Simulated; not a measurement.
# Mg3H8: a trial structure relaxed, part 4 of 4

The task: take a trial cell of Mg3H8 to zero force and stress.

DFT PBE, scalar-relativistic, plane waves, PAW. The steps go on from the part before.

## Step 5: A run with other settings

Contents of input.yaml:

```yaml
crystal:
  lattice:
    - [4.1882512576, 0.0, 0.0]
    - [-2.0941256288, 3.6271319865, 0.0]
    - [0.0, 0.0, 7.7272822496]
  atoms:
    - { symbol: Mg, position: [0.3333333333, 0.6666666667, 0.7202530289] }
    - { symbol: Mg, position: [0.3333333333, 0.6666666667, 0.2797469711] }
    - { symbol: Mg, position: [0.6666666667, 0.3333333333, 0.0] }
    - { symbol: H, position: [0.5023167404, 0.4976832596, 0.5] }
    - { symbol: H, position: [0.5023167404, 0.0046334808, 0.5] }
    - { symbol: H, position: [0.9953665192, 0.4976832596, 0.5] }
    - { symbol: H, position: [0.3333333333, 0.6666666667, 0.5] }
    - { symbol: H, position: [0.1708388424, 0.8291611576, 0.0] }
    - { symbol: H, position: [0.1708388424, 0.3416776848, 0.0] }
    - { symbol: H, position: [0.6583223152, 0.8291611576, 0.0] }
    - { symbol: H, position: [0.3333333333, 0.6666666667, 0.0] }
basis:
  ecutwfc: 420
kpoints:
  mp_grid: { grid: [12, 12, 6] }
hamiltonian:
  xc: pbe
scf:
  occupations: { method: gaussian, width: 0.1 }
  convergence: { dr2_threshold: 0.0001 }
output:
  forces: true
  eigenvalues: true
  stress: true
```

The run is started by

```bash
dft run input.yaml --threads 1 --pin off --max-ram 2560MiB --backend cpu --events-out ev --progress --plain --runs-dir out
```

The log of the run (excerpt; [...] marks lines left out):

```text
Warning: scf.convergence.dr2_threshold = 1e-4 eV is looser than this run's default, which is 1e-7 eV or tighter. The error in the forces grows as the threshold's square root, so leave the key out unless less accurate forces are enough
Warning: output.stress: scf.convergence.dr2_threshold = 1e-4 eV is looser than the 1.1e-9 eV advised for a printed stress (1e-10 eV for each atom of the cell: 11). What an SCF threshold leaves in a stress goes as its square root, and in the free energy as the threshold itself, and one [...]
Warning: RAYON_NUM_THREADS=1 ignored (pool sized by the plan → 1); use --threads N
[...]
Pseudopotentials: kind: paw
[...]
Fermi energy:    2.794398 eV
[...]
--- Forces (eV/Å), atoms counted from 1 ---
  atom   1  Mg     0.00000000     0.00000000    -0.00118886
  atom   2  Mg     0.00000000     0.00000000     0.00118886
  atom   3  Mg     0.00000000     0.00000000     0.00000000
  atom   4  H      0.00076139    -0.00043959    -0.00000000
  atom   5  H      0.00000000     0.00087918     0.00000000
  atom   6  H     -0.00076139    -0.00043959    -0.00000000
  atom   7  H      0.00000000     0.00000000     0.00000000
  atom   8  H     -0.00248778     0.00143632     0.00000000
[...]
--- Stress (GPa, compression-positive) ---
        0.014369      -0.000000       0.000000
        0.000000       0.014369      -0.000000
        0.000000      -0.000000      -0.047443
  P = ⅓ Tr σ = -0.0062 GPa (-0.062 kbar)
--- Band table (eV; the first three rows and the last of 76) ---
[...]
```

It took 25 s on 1 thread of Arm Neoverse V1, shared host; peak memory 0.44 GiB.

## Step 6: Can this result be trusted?

The program finished normally, with warnings (force scf threshold loose, stress scf threshold loose). Its log warns: «scf.convergence.dr2_threshold = 1e-4 eV is looser than this run's default, which is 1e-7 eV or tighter. The error in the forces grows as the threshold's square root ...»

The threshold asked is loose, but the program put off the close and ended at dr2 = 7.5e-7, so little accuracy was lost here.

The way back: delete scf.convergence.dr2_threshold (the default then holds).

| run | ending | energy change | pressure (GPa) | gap (eV) | force (eV/Å) | cycles | time |
| --- | --- | --- | --- | --- | --- | --- | --- |
| step 4 | converged | 0 | 0.0 | 0.00 | 0.00 | - | 2.3 min |
| altered | converged | 0.0 meV/atom | 0.0 | 0.00 | 0.00 | 6 | 25 s |

Same state: the changed convergence setting leaves the energy within 0.5 meV/atom.

## Step 7: Summary of results

This closing draws on all 4 parts. Changes of volume or cell count from the first structure of part 1.

| quantity | value |
| --- | --- |
| symmetry at the end (tolerance 0.05 Å) | space group P-6m2 (No. 187) |
| conventional cell | a = 4.188 Å, b = 4.188 Å, c = 7.727 Å, α = 90.00°, β = 90.00°, γ = 120.00° |
| volume | 10.67 Å³/atom |
| energy over the elements (uncorrected; H, N, O, F and Cl as molecules) | +0.62 eV/atom |
| gap on the mesh | none (metal) |

What this shows: The space group P-6m2 (No. 187) is kept, and the volume per atom grows by 1.6 % from the first guess. The formation energy is positive, so the separate elements lie lower. No finished test with a distortion of lower symmetry is shown, so the end may be a saddle point.
